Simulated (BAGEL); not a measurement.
# CH6BNP (SMILES C[N]BP): ROHF/6-31G(d) (density fitting with qzvpp-jkfit, spherical functions)

What is the vertical doublet–quartet gap of CH6BNP at ROHF/6-31G* (density fitting with qzvpp-jkfit, spherical functions)? 

The results are computed with BAGEL 1.2.2.

## (1) Starting point

The species is CH6BNP (10 atoms), meant as a doublet with charge 0. SMILES: `C[N]BP`. The shape is that of a GFN2-xTB optimisation. This is one conformer, not always the lowest.

Bond lengths: C1–N2 1.393 Å, N2–B3 1.295 Å, B3–P4 2.021 Å, C1–H5 1.096 Å, C1–H6 1.095 Å, C1–H7 1.099 Å, B3–H8 1.166 Å, P4–H9 1.394 Å, P4–H10 1.393 Å. Some angles: C1–N2–B3 157.6°, N2–B3–P4 117.0°, N2–C1–H5 109.3°, N2–C1–H6 110.7°, N2–C1–H7 111.9°, N2–B3–H8 130.7°, P4–B3–H8 112.3°, B3–P4–H9 94.5°, B3–P4–H10 97.7°, H5–C1–H6 108.7°.

## (2) The energy at ROHF/6-31G(d) (density fitting with qzvpp-jkfit, spherical functions)

input.json

```json
{ "bagel" : [

{
  "title" : "molecule",
  "basis" : "6-31gs.json",
  "df_basis" : "qzvpp-jkfit",
  "angstrom" : "true",
  "geometry" : [
    { "atom" : "C", "xyz" : [   -1.036050,    1.247090,    0.335770 ] },
    { "atom" : "N", "xyz" : [    0.152630,    0.792080,   -0.231510 ] },
    { "atom" : "B", "xyz" : [    0.998600,   -0.060660,   -0.715900 ] },
    { "atom" : "P", "xyz" : [    0.552840,   -2.020400,   -0.501980 ] },
    { "atom" : "H", "xyz" : [   -1.394300,    2.118980,   -0.223090 ] },
    { "atom" : "H", "xyz" : [   -0.879140,    1.539200,    1.379380 ] },
    { "atom" : "H", "xyz" : [   -1.827400,    0.485090,    0.296060 ] },
    { "atom" : "H", "xyz" : [    2.027010,    0.103660,   -1.240610 ] },
    { "atom" : "H", "xyz" : [    1.670630,   -2.301790,    0.281860 ] },
    { "atom" : "H", "xyz" : [   -0.264830,   -1.903250,    0.620020 ] }
  ]
},
{
  "title" : "rohf",
  "nopen" : 1
},
{
  "title" : "print",
  "file" : "orbitals.molden",
  "orbitals" : "true"
}

]}
```

The basis set 6-31G* is read from a file made from the Basis Set Exchange's data (not shown).

On the command line:

```
BAGEL_NUM_THREADS=1 BAGEL input.json > input.out
```

Output:

```text
* using 1 threads per process

  ===============================================================
  ===============================================================

  *** Geometry ***

  { "atom" : "C", "xyz" : [     -1.957851,      2.356659,      0.634513 ] },
  { "atom" : "N", "xyz" : [      0.288429,      1.496814,     -0.437490 ] },
  { "atom" : "B", "xyz" : [      1.887081,     -0.114631,     -1.352855 ] },
  { "atom" : "P", "xyz" : [      1.044716,     -3.818003,     -0.948605 ] },
  { "atom" : "H", "xyz" : [     -2.634845,      4.004292,     -0.421579 ] },
  { "atom" : "H", "xyz" : [     -1.661334,      2.908666,      2.606650 ] },
  { "atom" : "H", "xyz" : [     -3.453286,      0.916687,      0.559472 ] },
  { "atom" : "H", "xyz" : [      3.830494,      0.195889,     -2.344413 ] },
  { "atom" : "H", "xyz" : [      3.157033,     -4.349753,      0.532638 ] },
  { "atom" : "H", "xyz" : [     -0.500456,     -3.596621,      1.171668 ] },

  Number of auxiliary basis functions:      463

  Since a DF basis is specified, we compute 2- and 3-index integrals:
    o Being stored without compression. Storage requirement is 0.019 GB

  Number of basis functions:       72
  Number of electrons      :       39

    * METHOD: MOLECULE                             0.35

  *** Open-shell HF ***

  === Nuclear Repulsion ===
   138.4665429488

      * DIIS with orbital gradients will be used.

  === ROHF iteration (6-31gs.json) ===
      0       -460.90887790          0.04570184           0.13
      1       -460.99700992          0.04103748           0.14
      2       -461.03527869          0.03447073           0.14
      3       -461.15325690          0.00372821           0.14
      4       -461.16042693          0.00241664           0.14
      5       -461.16549558          0.00176669           0.14
      6       -461.16826353          0.00079511           0.14
      7       -461.17012136          0.00033102           0.14
      8       -461.16988845          0.00018927           0.14
      9       -461.17004381          0.00011956           0.14
     10       -461.17001964          0.00008785           0.14
     11       -461.17005545          0.00006251           0.14
     12       -461.17008135          0.00003212           0.14
     13       -461.17008451          0.00001116           0.14
     14       -461.17007870          0.00000628           0.14
     15       -461.17007750          0.00000307           0.14
     16       -461.17007903          0.00000076           0.14
     17       -461.17007921          0.00000034           0.14
     18       -461.17007925          0.00000011           0.14
     19       -461.17007920          0.00000004           0.14
     20       -461.17007920          0.00000001           0.14
     21       -461.17007919          0.00000001           0.14
    * SCF iteration converged.

    * S^2 (ROHF) is 0.7500

    * Permanent dipole moment:
           (    0.517998,    -0.851710,    -0.470521) a.u.

    * METHOD: ROHF                                 3.26

    * METHOD: PRINT                                0.02

  ===============================================================
```

Run time: 3.9 s. Hardware: 1 thread of Arm Neoverse N1, shared host; peak memory 0.099 GiB.

## (3) The quartet at the same level

calc.json

```json
{ "bagel" : [

{
  "title" : "molecule",
  "basis" : "6-31gs.json",
  "df_basis" : "qzvpp-jkfit",
  "angstrom" : true,
  "geometry" : [
    { "atom" : "C", "xyz" : [      -1.036050,       1.247090,       0.335770 ] },
    { "atom" : "N", "xyz" : [       0.152630,       0.792080,      -0.231510 ] },
    { "atom" : "B", "xyz" : [       0.998600,      -0.060660,      -0.715900 ] },
    { "atom" : "P", "xyz" : [       0.552840,      -2.020400,      -0.501980 ] },
    { "atom" : "H", "xyz" : [      -1.394300,       2.118980,      -0.223090 ] },
    { "atom" : "H", "xyz" : [      -0.879140,       1.539200,       1.379380 ] },
    { "atom" : "H", "xyz" : [      -1.827400,       0.485090,       0.296060 ] },
    { "atom" : "H", "xyz" : [       2.027010,       0.103660,      -1.240610 ] },
    { "atom" : "H", "xyz" : [       1.670630,      -2.301790,       0.281860 ] },
    { "atom" : "H", "xyz" : [      -0.264830,      -1.903250,       0.620020 ] }
  ]
},

{
  "title" : "rohf",
  "nopen" : 3
},

{
  "title" : "print",
  "file" : "orbitals.molden",
  "orbitals" : true
}

]}
```

The basis set 6-31G* is read from a file made from the Basis Set Exchange's data (not shown).

On the command line:

```
BAGEL_NUM_THREADS=1 BAGEL calc.json > calc.out
```

Output:

```text
* using 1 threads per process

  ===============================================================
  ===============================================================

  *** Geometry ***

  { "atom" : "C", "xyz" : [     -1.957851,      2.356659,      0.634513 ] },
  { "atom" : "N", "xyz" : [      0.288429,      1.496814,     -0.437490 ] },
  { "atom" : "B", "xyz" : [      1.887081,     -0.114631,     -1.352855 ] },
  { "atom" : "P", "xyz" : [      1.044716,     -3.818003,     -0.948605 ] },
  { "atom" : "H", "xyz" : [     -2.634845,      4.004292,     -0.421579 ] },
  { "atom" : "H", "xyz" : [     -1.661334,      2.908666,      2.606650 ] },
  { "atom" : "H", "xyz" : [     -3.453286,      0.916687,      0.559472 ] },
  { "atom" : "H", "xyz" : [      3.830494,      0.195889,     -2.344413 ] },
  { "atom" : "H", "xyz" : [      3.157033,     -4.349753,      0.532638 ] },
  { "atom" : "H", "xyz" : [     -0.500456,     -3.596621,      1.171668 ] },

  Number of auxiliary basis functions:      463

  Since a DF basis is specified, we compute 2- and 3-index integrals:
    o Being stored without compression. Storage requirement is 0.019 GB

  Number of basis functions:       72
  Number of electrons      :       39

    * METHOD: MOLECULE                             0.35

  *** Open-shell HF ***

  === Nuclear Repulsion ===
   138.4665429488

      * DIIS with orbital gradients will be used.

  === ROHF iteration (6-31gs.json) ===
      0       -460.60182622          0.04821811           0.14
      1       -460.58627445          0.05249670           0.13
      2       -460.48174848          0.06053904           0.14
      3       -460.93307900          0.00606421           0.13
      4       -460.94821568          0.00325106           0.14
      5       -460.95600590          0.00204658           0.14
      6       -460.96093607          0.00132912           0.14
      7       -460.96296266          0.00125114           0.14
      8       -460.96367735          0.00106667           0.13
      9       -460.96583980          0.00094325           0.14
     10       -460.96738631          0.00068162           0.13
     11       -460.96820788          0.00062056           0.14
     12       -460.96876702          0.00036632           0.13
     13       -460.96903503          0.00020323           0.13
     14       -460.96934228          0.00018433           0.14
     15       -460.96940960          0.00008772           0.14
     16       -460.96945317          0.00005084           0.14
     17       -460.96949953          0.00002197           0.13
     18       -460.96954299          0.00001245           0.13
     19       -460.96956576          0.00000662           0.13
     20       -460.96956004          0.00000329           0.14
     21       -460.96956158          0.00000168           0.14
     22       -460.96956404          0.00000094           0.14
     23       -460.96956607          0.00000058           0.14
     24       -460.96956595          0.00000029           0.14
     25       -460.96956582          0.00000018           0.14
     26       -460.96956582          0.00000010           0.14
     27       -460.96956586          0.00000004           0.14
     28       -460.96956590          0.00000002           0.14
     29       -460.96956591          0.00000001           0.13
     30       -460.96956592          0.00000001           0.13
    * SCF iteration converged.

    * S^2 (ROHF) is 3.7500

    * Permanent dipole moment:
           (    1.294135,    -1.396399,    -0.967788) a.u.

    * METHOD: ROHF                                 4.43

    * METHOD: PRINT                                0.02

  ===============================================================
```

Wall time 5.1 s (1 thread of Arm Neoverse N1, shared host); peak memory 0.099 GiB.

## (4) Results

At ROHF/6-31G* (density fitting with qzvpp-jkfit, spherical functions):

| quantity | value |
| --- | --- |
| doublet: total energy | -461.17008 Eh |
| doublet: dipole moment | 2.80 D |
| doublet: ⟨S²⟩ | 0.750 |
| quartet: total energy | -460.96957 Eh |
| quartet: dipole moment | 5.43 D |
| quartet: ⟨S²⟩ | 3.750 |
| vertical energy of the quartet above the doublet | 5.456 eV |

What this shows: At this shape the quartet lies 5.46 eV (126 kcal/mol) above the doublet.
